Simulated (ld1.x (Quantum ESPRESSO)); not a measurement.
**A PAW potential for promethium, from input to tests**

Task: generate the file, and judge it by its errors in other configurations, its logarithmic derivatives, its ghosts and its cutoff.

Program: ld1.x (Quantum ESPRESSO) 7.5. Reference atom: PBEsol, scalar-relativistic, spherical and spin-unpolarised. All values are calculated.

## (1) Starting point

The settings as typed:

* element: promethium (Pm, Z = 61)
* type: PAW
* frozen core: [Kr] 4d10
* valence charge: 15
* reference configuration: 4f5 5s2 5p6 5d0 6s0 6p0 (charge +2)
* partial waves: 5s (bound): rcut 2.00, rcutus 2.65 bohr; 6s (bound, empty): rcut 2.00, rcutus 2.65 bohr; 5p (bound): rcut 2.55, rcutus 2.75 bohr; 6p (bound, empty): rcut 2.55, rcutus 2.75 bohr; 5d (bound, empty): rcut 2.35, rcutus 2.85 bohr; 5d channel at 1.2 Ry: rcut 2.35, rcutus 2.85 bohr; 4f (bound): rcut 1.00, rcutus 1.20 bohr; 4f channel at -0.55 Ry: rcut 1.00, rcutus 1.20 bohr
* local potential: all-electron potential smoothed inside 0.90 bohr (lloc = -1)
* core correction: Bessel-smoothed model core, default radius (core density twice the valence density)
* augmentation charge: GAUSS, radius 1.00 bohr

The outer shells as boxes (Hund's rule for the drawing; the calculation is spin-unpolarised):

```
[Kr] core
4d [↑↓][↑↓][↑↓][↑↓][↑↓]
4f [↑ ][↑ ][↑ ][↑ ][↑ ][  ][  ]
5s [↑↓]
5p [↑↓][↑↓][↑↓]
5d [  ][  ][  ][  ][  ]
6s [  ]
6p [  ][  ][  ]
```

The nodes and maxima of the atom's own shells, from an earlier all-electron run, set the scale for the radii.

All-electron outer shells of the reference configuration (PBEsol, scalar-relativistic, ld1.x):

```tsv
shell	level (eV)	outermost node (bohr)	outermost maximum (bohr)
4p	-249.42	0.31	0.58
4d	-135.67	0.29	0.60
5s	-55.08	0.70	1.29
5p	-35.79	0.75	1.46
4f	-15.22	–	0.64
5d	-13.54	0.86	2.04
6s	-13.42	1.71	3.28
6p	-9.57	2.01	4.01
```

## (2) The generation run

Contents of Pm.in:

```
 &input
   title='Pm', zed=61., rel=1, dft='PBESOL', iswitch=3,
   config='[Xe] 4f5 5d0 6s0 6p0',
   nld=4, rlderiv=3.10, eminld=-6.0, emaxld=5.0, deld=0.02
 /
 &inputp
   pseudotype=3, lpaw=.true., tm=.true., lloc=-1, rcloc=0.90,
   nlcc=.true., new_core_ps=.true.,
   which_augfun='GAUSS', rmatch_augfun=1.00,
   file_pseudopw='Pm.UPF', file_wfcaegen='ae.wfc', file_wfcncgen='nc.wfc', file_beta='beta', file_chi='chi', file_wfcusgen='us.wfc'
 /
8
5S  1  0   2.00   0.00  2.00  2.65  0.0
6S  2  0   0.00   0.00  2.00  2.65  0.0
5P  2  1   6.00   0.00  2.55  2.75  0.0
6P  3  1   0.00   0.00  2.55  2.75  0.0
5D  3  2   0.00   0.00  2.35  2.85  0.0
5D  3  2   0.00   1.20  2.35  2.85  0.0
4F  4  3   5.00   0.00  1.00  1.20  0.0
4F  4  3   0.00  -0.55  1.00  1.20  0.0
 &test
   configts(1)='4f5 5s2 5p6 5d0 6s0 6p0'
 /
```

Launch:

```bash
ld1.x < Pm.in > Pm.out
```

Output in Pm.out (without the banner and most projector matrices):

```text
     Program LD1 v.7.5
     --------------------------- All-electron run ----------------------------

     Pm
     scalar relativistic calculation

     atomic number is 61.00
     dft =PBESOL   lsd =0 sic =0 latt =0  beta=0.20 tr2=1.0E-14
     Exchange-correlation= PBESOL
                           (   1   4  10   8   0   0   0)
     mesh =1259 r(mesh) = 100.89962 a.u. xmin = -7.00 dx = 0.01250
     1 Ry =  13.60569312 eV, c = 137.03599908

     n l     nl                  e(Ry)          e(Ha)          e(eV)
     1 0     1S 1( 2.00)     -3308.7633     -1654.3816    -45018.0177
     2 0     2S 1( 2.00)      -538.7873      -269.3937     -7330.5753
     2 1     2P 1( 6.00)      -481.3056      -240.6528     -6548.4957
     3 0     3S 1( 2.00)      -118.2182       -59.1091     -1608.4403
     3 1     3P 1( 6.00)      -100.1720       -50.0860     -1362.9090
     4 0     4S 1( 2.00)       -24.2536       -12.1268      -329.9865
     4 1     4P 1( 6.00)       -18.3321        -9.1660      -249.4209
     3 2     3D 1(10.00)       -75.4294       -37.7147     -1026.2689
     5 0     5S 1( 2.00)        -4.0485        -2.0243       -55.0828
     5 1     5P 1( 6.00)        -2.6305        -1.3153       -35.7901
     4 2     4D 1(10.00)        -9.9719        -4.9859      -135.6741
     4 3     4F 1( 5.00)        -1.1184        -0.5592       -15.2168
     5 2     5D 1( 0.00)        -0.9955        -0.4977       -13.5442
     6 0     6S 1( 0.00)        -0.9866        -0.4933       -13.4230
     6 1     6P 1( 0.00)        -0.7034        -0.3517        -9.5701

     final scf error:  4.9E-15 reached in  33 iterations

     Etot =  -20032.713119 Ry,  -10016.356560 Ha, -272558.947124 eV

     Ekin =   21366.765847 Ry,   10683.382923 Ha,  290709.659140 eV
     Encl =  -48662.301084 Ry,  -24331.150542 Ha, -662084.335213 eV
     Eh   =    7712.308186 Ry,    3856.154093 Ha,  104931.298454 eV
     Exc  =    -449.486068 Ry,    -224.743034 Ha,   -6115.569505 eV

     normalization and overlap integrals

     s(1S/1S) =  1.000000  <r> =   0.0232  <r2> =    0.0007  r(max) =   0.0148
     s(2S/2S) =  1.000000  <r> =   0.0990  <r2> =    0.0116  r(max) =   0.0843
     s(2P/2P) =  1.000000  <r> =   0.0871  <r2> =    0.0093  r(max) =   0.0673
     s(3S/3S) =  1.000000  <r> =   0.2606  <r2> =    0.0776  r(max) =   0.2379
     s(3P/3P) =  1.000000  <r> =   0.2589  <r2> =    0.0777  r(max) =   0.2350
     s(4S/4S) =  1.000000  <r> =   0.5931  <r2> =    0.3970  r(max) =   0.5497
     s(4P/4P) =  1.000000  <r> =   0.6281  <r2> =    0.4487  r(max) =   0.5779
     s(3D/3D) =  1.000000  <r> =   0.2363  <r2> =    0.0657  r(max) =   0.1924
     s(5S/5S) =  1.000000  <r> =   1.4378  <r2> =    2.3243  r(max) =   1.2861
     s(5P/5P) =  1.000000  <r> =   1.6780  <r2> =    3.1900  r(max) =   1.4574
     s(4D/4D) =  1.000000  <r> =   0.6887  <r2> =    0.5507  r(max) =   0.6000
     s(4F/4F) =  1.000000  <r> =   1.0339  <r2> =    1.4468  r(max) =   0.6387
     s(5D/5D) =  1.000000  <r> =   2.5569  <r2> =    7.6082  r(max) =   2.0424
     s(6S/6S) =  1.000000  <r> =   3.6134  <r2> =   14.5829  r(max) =   3.2842
     s(6P/6P) =  1.000000  <r> =   4.4112  <r2> =   21.7656  r(max) =   4.0113

     ------------------------ End of All-electron run ------------------------

     --------------------- Generating PAW atomic setup --------------------

      Generating local potential from pseudized AE potential:
      Matching radius rcloc =   0.9000

      Local pseudo, rcloc= 0.895 Estimated cut-off energy=    30.55 Ry

      Computing core charge for nlcc:

       r > 0.94 : true rho core
      Core charge pseudized with two Bessel functions
      Integrated core pseudo-charge :  24.55
      Wfc-us  5S rcutus= 2.622  Estimated cut-off energy=     8.31 Ry
      Wfc-us  6S rcutus= 2.622  Estimated cut-off energy=    17.06 Ry
      Wfc-us  5P rcutus= 2.757  Estimated cut-off energy=    11.36 Ry
      Wfc-us  6P rcutus= 2.757  Estimated cut-off energy=    21.32 Ry
      Wfc-us  5D rcutus= 2.827  Estimated cut-off energy=    14.42 Ry
      Wfc-us  5D rcutus= 2.827  Estimated cut-off energy=    26.61 Ry
      Wfc-us  4F rcutus= 1.208  Estimated cut-off energy=   107.43 Ry
      Wfc-us  4F rcutus= 1.208  Estimated cut-off energy=   111.23 Ry

     Required augmentation: GAUSS   radius:    1.000000
     Message from routine us2paw:
     GAUSS augmentation functions are ususally harder than BESSEL; use BESSEL instead unless you have discontinuity in local potential

     Estimated PAW energy = -560.450448 Ryd

     The PAW screened D coefficients
    12.85506    13.77189     0.00000     0.00000     0.00000     0.00000
     0.00000     0.00000
    13.77189    13.31567     0.00000     0.00000     0.00000     0.00000
     0.00000     0.00000
     0.00000     0.00000     1.49184     3.18775     0.00000     0.00000
     0.00000     0.00000
     0.00000     0.00000     3.18775     3.57529     0.00000     0.00000
     0.00000     0.00000
     0.00000     0.00000     0.00000     0.00000     0.29048     0.94383
     0.00000     0.00000
     0.00000     0.00000     0.00000     0.00000     0.94383     1.34651
     0.00000     0.00000
     0.00000     0.00000     0.00000     0.00000     0.00000     0.00000
    -1.82148    -1.05725
     0.00000     0.00000     0.00000     0.00000     0.00000     0.00000
    -1.05725    -0.60849

     The PAW descreened D coefficients (US)
     0.17503   -11.89333     0.00000     0.00000     0.00000     0.00000
     0.00000     0.00000
   -11.89333   -12.26827     0.00000     0.00000     0.00000     0.00000
     0.00000     0.00000
     0.00000     0.00000     9.36511   -10.08102     0.00000     0.00000
     0.00000     0.00000
     0.00000     0.00000   -10.08102   -14.28701     0.00000     0.00000
     0.00000     0.00000
     0.00000     0.00000     0.00000     0.00000     2.34125    -5.84503
     0.00000     0.00000
     0.00000     0.00000     0.00000     0.00000    -5.84503   -16.84856
     0.00000     0.00000
     0.00000     0.00000     0.00000     0.00000     0.00000     0.00000
    15.87406     9.99329
     0.00000     0.00000     0.00000     0.00000     0.00000     0.00000
     9.99329     6.29294

     ------------------- End of pseudopotential generation -------------------

     [... the all-electron block is printed once more ...]


     Computing logarithmic derivative in   3.10463
     Computing logarithmic derivative in   3.10463
     Computing the partial wave expansion
     R is outside the sphere for l=    0 j= 0.00
     R is outside the sphere for l=    0 j= 0.00
     R is outside the sphere for l=    1 j= 0.00
     R is outside the sphere for l=    1 j= 0.00
     R is outside the sphere for l=    2 j= 0.00
     R is outside the sphere for l=    2 j= 0.00
     R is outside the sphere for l=    3 j= 0.00
     R is outside the sphere for l=    3 j= 0.00

     ---------------------- Testing the pseudopotential ----------------------

     Pm
     scalar relativistic calculation

     atomic number is 61.00   valence charge is 15.00
     dft = SLA  PW   PSX  PSC   lsd =0 sic =0 latt =0  beta=0.20 tr2=1.0E-14
     mesh =1259 r(mesh) = 100.89962 xmin = -7.00 dx = 0.01250

     n l     nl             e AE (Ry)        e PS (Ry)    De AE-PS (Ry)
     4 3     4F   1( 5.00)       -1.11842       -1.11840       -0.00002
     1 0     5S   1( 2.00)       -4.04851       -4.04851       -0.00000
     2 1     5P   1( 6.00)       -2.63052       -2.63052        0.00000
     3 2     5D   1( 0.00)       -0.99548       -0.99548        0.00000
     2 0     6S   1( 0.00)       -0.98657       -0.98657        0.00000
     3 1     6P   1( 0.00)       -0.70339       -0.70339        0.00000

     eps = 7.8E-15  iter =  9

     Etot =  -20032.713119 Ry,  -10016.356560 Ha, -272558.947124 eV
     Etotps =  -560.450379 Ry,    -280.225190 Ha,   -7625.315870 eV

     Ekin =     265.636294 Ry,     132.818147 Ha,    3614.165899 eV
     Encl =    -486.806985 Ry,    -243.403492 Ha,   -6623.346445 eV
     Ehrt =     110.206400 Ry,      55.103200 Ha,    1499.434454 eV
     Ecxc =    -449.486088 Ry,    -224.743044 Ha,   -6115.569778 eV
     (Ecc =     -79.977543 Ry,     -39.988772 Ha,   -1088.149908 eV)

     ---------------------- End of pseudopotential test ----------------------
```

Run time: 3.4 s. Hardware: 1 thread of Neoverse-V1, shared host. (Generation and the later configuration tests together.)

Partial waves on a coarse radial grid (AE all-electron, PS pseudo):

```csv
r (bohr),6p AE,6p PS
0.143,0.0825,0.0277
0.285,0.0158,0.1054
0.428,-0.1522,0.2214
0.570,-0.1419,0.3551
0.713,-0.0223,0.4867
0.855,0.1114,0.5940
0.998,0.2142,0.6622
1.140,0.2715,0.6811
1.283,0.2864,0.6495
1.425,0.2668,0.5735
1.568,0.2216,0.4636
1.710,0.1597,0.3355
1.853,0.0874,0.2019
1.995,0.0109,0.0761
2.138,-0.0668,-0.0361
2.280,-0.1414,-0.1306
2.423,-0.2121,-0.2099
2.565,-0.2765,-0.2764
2.708,-0.3347,-0.3347
2.850,-0.3855,-0.3855
2.992,-0.4293,-0.4293
3.135,-0.4664,-0.4664
3.278,-0.4968,-0.4968
3.420,-0.5205,-0.5205
3.563,-0.5384,-0.5384
3.705,-0.5506,-0.5506
```

[end of part 1 of 2]
